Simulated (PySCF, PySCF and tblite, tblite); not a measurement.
# C7H10O: telling isomers apart by computed NMR, part 4 of 4

PySCF and tblite. Atoms count from 0. The steps go on from the part before.

## Step 15: Single-point energy, isomer B, conformer 1: B97-D/6-31+G*

The job: settings as JSON, then the geometry in Å.

```
{"job": {"xc": "B97-D", "basis": "6-31+G*", "kind": "sp"}, "charge": 0, "multiplicity": 1}
C      3.146330    -0.962197    -0.311112
C      2.020450    -0.683363    -0.005171
C      0.645393    -0.331185     0.333819
C     -0.350446    -1.074914    -0.573537
C     -1.776748    -0.629177    -0.237553
O     -1.916427     0.771179    -0.360142
C     -1.052541     1.506315     0.481770
C      0.415213     1.183223     0.186535
H      4.141159    -1.213791    -0.565942
H      0.456844    -0.618997     1.378875
H     -0.258752    -2.154235    -0.430699
H     -0.133801    -0.842973    -1.619999
H     -2.488985    -1.072843    -0.941423
H     -2.039997    -0.953388     0.784394
H     -1.255788     2.564199     0.283987
H     -1.277272     1.294571     1.541699
H      0.657241     1.491359    -0.834390
H      1.059368     1.732532     0.877234
```

Standard output:

```text
coarse grid: 14888 points
cycle   1  E = -347.5943239778  dE =  8.563e-01  |g| = 7.362e-01  |ddm| = 4.385e+01
cycle   2  E = -347.2737431240  dE =  3.206e-01  |g| = 1.416e+00  |ddm| = 3.710e+01
cycle   3  E = -347.7125527909  dE = -4.388e-01  |g| = 2.452e-01  |ddm| = 3.398e+01
cycle   4  E = -347.7253098801  dE = -1.276e-02  |g| = 6.516e-02  |ddm| = 9.249e-01
cycle   5  E = -347.7260388885  dE = -7.290e-04  |g| = 3.636e-02  |ddm| = 2.756e-01
cycle   6  E = -347.7262469318  dE = -2.080e-04  |g| = 2.240e-02  |ddm| = 8.511e-02
cycle   7  E = -347.7263752424  dE = -1.283e-04  |g| = 3.555e-03  |ddm| = 4.503e-02
cycle   8  E = -347.7263785418  dE = -3.299e-06  |g| = 7.979e-04  |ddm| = 1.265e-02
final grid: 143384 points
cycle   9  E = -347.6435204627  dE = -7.883e-05  |g| = 6.355e-03  |ddm| = 3.805e-01
cycle  10  E = -347.6434970528  dE =  2.341e-05  |g| = 1.189e-02  |ddm| = 7.603e-02
cycle  11  E = -347.6435276194  dE = -3.057e-05  |g| = 2.776e-03  |ddm| = 5.727e-02
cycle  12  E = -347.6435295663  dE = -1.947e-06  |g| = 6.788e-04  |ddm| = 5.318e-03
cycle  13  E = -347.6435296623  dE = -9.602e-08  |g| = 1.965e-04  |ddm| = 2.813e-03
cycle  14  E = -347.6435296720  dE = -9.750e-09  |g| = 4.483e-05  |ddm| = 7.458e-04
cycle  15  E = -347.6435296725  dE = -4.831e-10  |g| = 1.152e-05  |ddm| = 1.397e-04
converged SCF energy = -347.6435296725
```

Wall time 54 s (1 thread of AMD EPYC, shared host); peak memory 0.58 GiB.

This run: HOMO -5.84 eV, LUMO -0.12 eV; dipole 0.87 D.

## Step 16: Shieldings, isomer B, conformer 2: wB97X-D/pcSseg-1

The job: settings as JSON, then the geometry in Å.

```
{"job": {"xc": "wB97X-D", "basis": "pcSseg-1", "kind": "nmr", "pop": false}, "charge": 0, "multiplicity": 1}
C      2.331291    -0.397679     1.434025
C      1.655025    -0.226336     0.457752
C      0.816100    -0.016865    -0.720242
C      0.062868     1.322016    -0.623209
C     -0.986371     1.254681     0.490701
O     -1.877055     0.176571     0.285621
C     -1.241928    -1.085753     0.256472
C     -0.207829    -1.156213    -0.871310
H      2.938617    -0.549129     2.286234
H      1.466277     0.000724    -1.605349
H     -0.434802     1.517166    -1.577165
H      0.762339     2.137025    -0.422251
H     -0.488571     1.159773     1.470654
H     -1.597143     2.163751     0.491807
H     -0.756339    -1.293206     1.225125
H     -2.032736    -1.825504     0.092637
H      0.296768    -2.125113    -0.849073
H     -0.715268    -1.049593    -1.834085
```

Standard output:

```text
coarse grid: 14888 points
cycle   1  E = -347.6047926741  dE =  1.404e+00  |g| = 6.278e-01  |ddm| = 3.859e+00
cycle   2  E = -347.6062778197  dE = -1.485e-03  |g| = 6.809e-01  |ddm| = 1.057e+00
cycle   3  E = -347.6838776146  dE = -7.760e-02  |g| = 7.176e-02  |ddm| = 5.418e-01
cycle   4  E = -347.6848254235  dE = -9.478e-04  |g| = 2.661e-02  |ddm| = 7.645e-02
cycle   5  E = -347.6849756706  dE = -1.502e-04  |g| = 1.133e-02  |ddm| = 2.986e-02
cycle   6  E = -347.6850030250  dE = -2.735e-05  |g| = 3.293e-03  |ddm| = 1.035e-02
cycle   7  E = -347.6850056675  dE = -2.643e-06  |g| = 4.137e-04  |ddm| = 2.889e-03
final grid: 143384 points
cycle   8  E = -347.7512952170  dE = -2.486e-04  |g| = 5.275e-03  |ddm| = 6.504e-02
cycle   9  E = -347.7512983274  dE = -3.110e-06  |g| = 4.751e-03  |ddm| = 1.209e-02
cycle  10  E = -347.7513023898  dE = -4.062e-06  |g| = 8.277e-04  |ddm| = 3.734e-03
cycle  11  E = -347.7513025141  dE = -1.243e-07  |g| = 4.195e-04  |ddm| = 1.279e-03
cycle  12  E = -347.7513025516  dE = -3.744e-08  |g| = 6.693e-05  |ddm| = 4.497e-04
cycle  13  E = -347.7513025526  dE = -9.767e-10  |g| = 4.899e-05  |ddm| = 1.298e-04
cycle  14  E = -347.7513025532  dE = -6.285e-10  |g| = 7.603e-06  |ddm| = 5.483e-05
converged SCF energy = -347.7513025532

GIAO shielding tensors (ppm)
atom      isotropic    diamagn.    paramagn.     s11        s22        s33       span
  0 C      107.316     259.240    -151.924     33.025     39.082    249.842    216.817
  1 C       94.994     266.885    -171.891    -12.524      2.331    295.175    307.699
  2 C      160.249     243.391     -83.142    151.617    154.872    174.258     22.641
  3 C      152.335     248.124     -95.789    145.020    150.842    161.143     16.123
  4 C      120.305     243.885    -123.580     95.837    101.649    163.428     67.591
  5 O      293.320     395.127    -101.807    240.638    302.577    336.744     96.106
  6 C      120.304     243.883    -123.579     95.841    101.649    163.422     67.581
  7 C      152.334     248.121     -95.787    145.023    150.841    161.138     16.115
  8 H       29.893      34.156      -4.263     24.613     24.711     40.356     15.743
  9 H       28.979      28.650       0.329     24.501     26.816     35.620     11.119
 10 H       30.070      30.548      -0.478     26.569     27.513     36.127      9.558
 11 H       30.424      29.875       0.549     26.275     28.546     36.451     10.175
 12 H       27.686      29.675      -1.989     23.928     27.309     31.821      7.894
 13 H       27.881      28.147      -0.265     23.212     26.736     33.696     10.484
 14 H       27.685      29.674      -1.988     23.928     27.308     31.820      7.893
 15 H       27.882      28.148      -0.266     23.213     26.736     33.696     10.483
 16 H       30.424      29.874       0.550     26.276     28.546     36.452     10.176
 17 H       30.069      30.547      -0.478     26.570     27.513     36.126      9.556
```

Run time: 63 s. Hardware: 1 thread of AMD EPYC, shared host; peak memory 0.96 GiB.

This run: HOMO -8.98 eV, LUMO 2.78 eV; dipole 1.08 D.

## Step 17: Single-point energy, isomer B, conformer 2: B97-D/6-31+G*

The job, as its differences from that of step 16:

```diff
@@ -1,2 +1,2 @@
-{"job": {"xc": "wB97X-D", "basis": "pcSseg-1", "kind": "nmr", "pop": false}, "charge": 0, "multiplicity": 1}
+{"job": {"xc": "B97-D", "basis": "6-31+G*", "kind": "sp"}, "charge": 0, "multiplicity": 1}
 C      2.331291    -0.397679     1.434025
```

Standard output:

```text
coarse grid: 14888 points
cycle   1  E = -347.5927820836  dE =  8.548e-01  |g| = 7.345e-01  |ddm| = 1.034e+01
cycle   2  E = -347.2985852464  dE =  2.942e-01  |g| = 1.376e+00  |ddm| = 3.966e+01
cycle   3  E = -347.7112938066  dE = -4.127e-01  |g| = 2.360e-01  |ddm| = 3.769e+01
cycle   4  E = -347.7227450541  dE = -1.145e-02  |g| = 6.985e-02  |ddm| = 1.249e+00
cycle   5  E = -347.7233527079  dE = -6.077e-04  |g| = 4.867e-02  |ddm| = 4.863e-01
cycle   6  E = -347.7238547236  dE = -5.020e-04  |g| = 2.205e-02  |ddm| = 2.932e-01
cycle   7  E = -347.7239757922  dE = -1.211e-04  |g| = 3.168e-03  |ddm| = 1.012e-01
cycle   8  E = -347.7239783425  dE = -2.550e-06  |g| = 7.340e-04  |ddm| = 2.261e-02
final grid: 143384 points
cycle   9  E = -347.6414264378  dE = -8.652e-05  |g| = 6.252e-03  |ddm| = 1.638e+00
cycle  10  E = -347.6413958292  dE =  3.061e-05  |g| = 1.295e-02  |ddm| = 1.066e-01
cycle  11  E = -347.6414328366  dE = -3.701e-05  |g| = 3.085e-03  |ddm| = 5.842e-02
cycle  12  E = -347.6414353330  dE = -2.496e-06  |g| = 5.668e-04  |ddm| = 9.121e-03
cycle  13  E = -347.6414353957  dE = -6.278e-08  |g| = 1.794e-04  |ddm| = 2.834e-03
cycle  14  E = -347.6414354033  dE = -7.557e-09  |g| = 3.244e-05  |ddm| = 9.830e-04
cycle  15  E = -347.6414354035  dE = -2.412e-10  |g| = 1.270e-05  |ddm| = 1.787e-04
converged SCF energy = -347.6414354035
```

Run time: 51 s. Hardware: 1 thread of AMD EPYC, shared host; peak memory 0.51 GiB.

Key values: HOMO -5.62 eV, LUMO -0.35 eV; dipole 1.07 D.

## Step 18: Boltzmann average, isomer B: properties at wB97X-D/pcSseg-1

The job: settings as JSON, then the geometry in Å.

```
{"job": {"study": "conf", "smiles": "C#CC1CCOCC1", "search": {"seed": 6033, "n_embed": 60, "ff_keep": 14, "window": 2.5, "nmax": 6, "temps": [250, 298.15, 350], "t_ref": 298.15, "order": 0.001}, "level": {"nmr": {"xc": "wB97X-D", "basis": "pcSseg-1"}, "sp": {"xc": "B97-D", "basis": "6-31+G*"}, "alter": {"geometry": "GFN1-xTB"}, "change": "wB97X-D/pcSseg-1; energies B97-D/6-31+G*; GFN1-xTB geometries"}, "kind": "conf"}, "charge": 0, "multiplicity": 1}
C      3.146330    -0.962197    -0.311112
C      2.020450    -0.683363    -0.005171
C      0.645393    -0.331185     0.333819
C     -0.350446    -1.074914    -0.573537
C     -1.776748    -0.629177    -0.237553
O     -1.916427     0.771179    -0.360142
C     -1.052541     1.506315     0.481770
C      0.415213     1.183223     0.186535
H      4.141159    -1.213791    -0.565942
H      0.456844    -0.618997     1.378875
H     -0.258752    -2.154235    -0.430699
H     -0.133801    -0.842973    -1.619999
H     -2.488985    -1.072843    -0.941423
H     -2.039997    -0.953388     0.784394
H     -1.255788     2.564199     0.283987
H     -1.277272     1.294571     1.541699
H      0.657241     1.491359    -0.834390
H      1.059368     1.732532     0.877234
```

Standard output:

```text
conformer  sym    E(xTB)   E(DFT)   G(298.15 K)  weight  dipole/D
    1     Cs      0.037    0.000    0.000   0.6891    0.872
    2     Cs      0.000    0.312    0.472   0.3109    1.071

mean shielding (ppm) by class
class atoms           250 K   298.15 K      350 K
  0 C  0            109.574    109.496    109.435
  1 C  1             94.225     94.252     94.273
  2 C  2            158.452    158.514    158.563
  3 C  3,7          150.524    150.586    150.635
  4 C  4,6          117.392    117.492    117.571
  5 O  5            292.148    292.189    292.221
  6 H  8              29.97     29.967     29.965
  7 H  9             29.452     29.436     29.423
  8 H  10,17          30.16     30.157     30.155
  9 H  11,16           30.2     30.207     30.213
 10 H  12,14         27.678     27.678     27.678
 11 H  13,15         28.247     28.235     28.225
```

Run time: 3.9 min. Hardware: 1 thread of AMD EPYC, shared host. This counts the runs that the step sums up.

Against the first level, at 298 K (shieldings, ppm; largest changes first):

```csv
atoms,B97-2/pcSseg-1 in dichloromethane,wB97X-D/pcSseg-1,change
C0,113.6,109.5,-4.1
O5,289.9,292.2,+2.3
"C4, C6",116.7,117.5,+0.8
C1,94.9,94.3,-0.6
H9,29.15,29.44,+0.28
"C3, C7",150.4,150.6,+0.2
"H10, H17",30.02,30.16,+0.13
"H13, H15",28.12,28.23,+0.11
C2,158.6,158.5,-0.0
"H12, H14",27.66,27.68,+0.02
```

Weights: from B3LYP/def2-SVP in dichloromethane energies 1: 72 %, 2: 28 %; from B97-D/6-31+G* energies 1: 69 %, 2: 31 % (with a dispersion term where the level has one and the same thermal terms, so they don't follow from the SCF energies alone). Times: 2.4 min and 3.9 min.

## Step 19: The test of assignment

The job: settings as JSON, then the geometry in Å.

```
{"job": {"study": "set", "relation": "regioisomers", "members": [{"smiles": "[CH:1]#[C:2][C@@H:3]1[CH2:4][CH2:5][CH2:6][O:7][CH2:8]1"}, {"smiles": "[CH:1]#[C:2][CH:3]1[CH2:4][CH2:5][O:6][CH2:7][CH2:8]1"}], "charge": 0, "search": {"seed": 6033, "n_embed": 60, "ff_keep": 14, "window": 2.5, "nmax": 6, "temps": [250, 298.15, 350], "t_ref": 298.15, "order": 0.001}, "level": {"nmr": {"xc": "B97-2", "basis": "pcSseg-1", "solvent": "dichloromethane"}, "sp": {"xc": "B3LYP", "basis": "def2-SVP", "solvent": "dichloromethane"}}, "dp4": {"C": [1.5, 10], "H": [0.15, 10]}, "second_levels": [{"nmr": {"xc": "wB97X-D", "basis": "pcSseg-1"}, "wide": true, "sp": {"xc": "B97-D", "basis": "6-31+G*"}, "alter": {"geometry": "GFN1-xTB"}, "change": "wB97X-D/pcSseg-1; energies B97-D/6-31+G*; GFN1-xTB geometries"}], "kind": "set"}, "charge": 0, "multiplicity": 1}
C      3.334607    -0.318462    -0.166237
C      2.187644    -0.204305     0.155292
C      0.789001    -0.068217     0.508803
C     -0.076544    -1.089116    -0.243951
C     -1.545527    -0.838413     0.088920
C     -1.894206     0.619383    -0.214348
O     -1.071240     1.512428     0.501656
C      0.287299     1.348891     0.175748
H      4.344466    -0.420128    -0.430920
H      0.675560    -0.229067     1.587773
H      0.085410    -0.972500    -1.319019
H      0.214644    -2.104096     0.033310
H     -2.190176    -1.498029    -0.493380
H     -1.719415    -1.030946     1.149785
H     -2.917194     0.850693     0.089735
H     -1.792641     0.805427    -1.296101
H      0.830653     2.096596     0.757928
H      0.448900     1.546178    -0.896649
```

Standard output:

```text
isomer  G rel   conformers  SMILES
A     0.049      2   C#C[C@@H]1CCCOC1
B     0.000      2   C#CC1CCOCC1

signals of isomer B at the second level: probabilities [0.0, 1.0]
```

The 2 candidates (regioisomers), with energies and dipoles from their ensembles above, at 298 K; shieldings at B97-2/pcSseg-1 in dichloromethane:

```csv
isomer,SMILES,conformers,ΔE,ΔG,μ rms (D)
A,C#C[C@@H]1CCCOC1,2,0.00,0.05,1.69
B,C#CC1CCOCC1,2,0.05,0.00,1.20
```

Energies in kcal/mol.

The signals of isomer B, computed at a second level (wB97X-D/pcSseg-1 on GFN1-xTB geometries), stand in for a spectrum. The test takes 7 C values, 10 H values (hydrogens on carbon alone). Each candidate's shieldings are matched to them as sorted lists by a straight-line fit, or by a shift alone where signals are few or close (slope 1; a small slope inflates the errors), and the errors are weighed by Student-t tails (C: width 1.5 ppm, H: width 0.15 ppm).

```csv
candidate,C slope,C mean error,C largest,H slope,H mean error,H largest,P(C),P(H),P(all)
A,1.02,2.8,4.9,0.96,0.10,0.18,0.0,17.3,0.0
B,0.98,1.1,3.3,1.00,0.08,0.20,100.0,82.7,100.0
```

Errors in ppm, probabilities in per cent.

## Step 20: Outcome

The summary covers parts 1 to 4.

```
                                                         quantity                                                           value
                                             conformers, isomer A             2; the first in weight is no. 1 (C1), 78 % at 298 K
                                root-mean-square dipole, isomer A                                                          1.69 D
averaged 13C shifts, isomer A (B97-2/pcSseg-1 in dichloromethane)                    89.7, 75.4, 73.9, 71.6, 34.7, 30.7, 29.4 ppm
 averaged 1H shifts, isomer A (B97-2/pcSseg-1 in dichloromethane)  4.13, 3.96, 3.67, 3.60, 2.56, 2.10, 1.76, 1.66, 1.63, 1.54 ppm
                                             conformers, isomer B             2; the first in weight is no. 1 (Cs), 72 % at 298 K
                                root-mean-square dipole, isomer B                                                          1.20 D
averaged 13C shifts, isomer B (B97-2/pcSseg-1 in dichloromethane)                                92.1, 73.4, 70.3, 36.6, 28.4 ppm
 averaged 1H shifts, isomer B (B97-2/pcSseg-1 in dichloromethane)                          4.14, 3.68, 2.65, 1.82, 1.78, 1.59 ppm
                                            lowest in free energy                        A, B, within 0.5 kcal/mol of one another
           signals of B (wB97X-D/pcSseg-1 on GFN1-xTB geometries)                                               best fit B, 100 %
```

At 298 K conformer 1 holds 78 % of the ensemble for isomer A (81 % at 250 K, 75 % at 350 K). Among conformers of isomer A over 5 %, H12 differs by 0.78 ppm, while the average moves by 0.05 ppm from 250 to 350 K. At 298 K conformer 1 holds 72 % of the ensemble for isomer B (75 % at 250 K, 70 % at 350 K). xTB puts no. 2 lowest, DFT no. 1. Among conformers of isomer B over 5 %, H9 differs by 0.63 ppm, while the average moves by 0.03 ppm from 250 to 350 K. Going from B97-2/pcSseg-1 in dichloromethane to wB97X-D/pcSseg-1 moves C0 of isomer B most, by 4.1 ppm of raw shielding (the geometries differ too); the energies behind both averages, dispersion terms included where typed, rank the same conformer first. The test names the right isomer, B, with 100 %. The stand-in spectrum is computed, so it shares conformers and some errors with the candidates; a measured one would test harder.
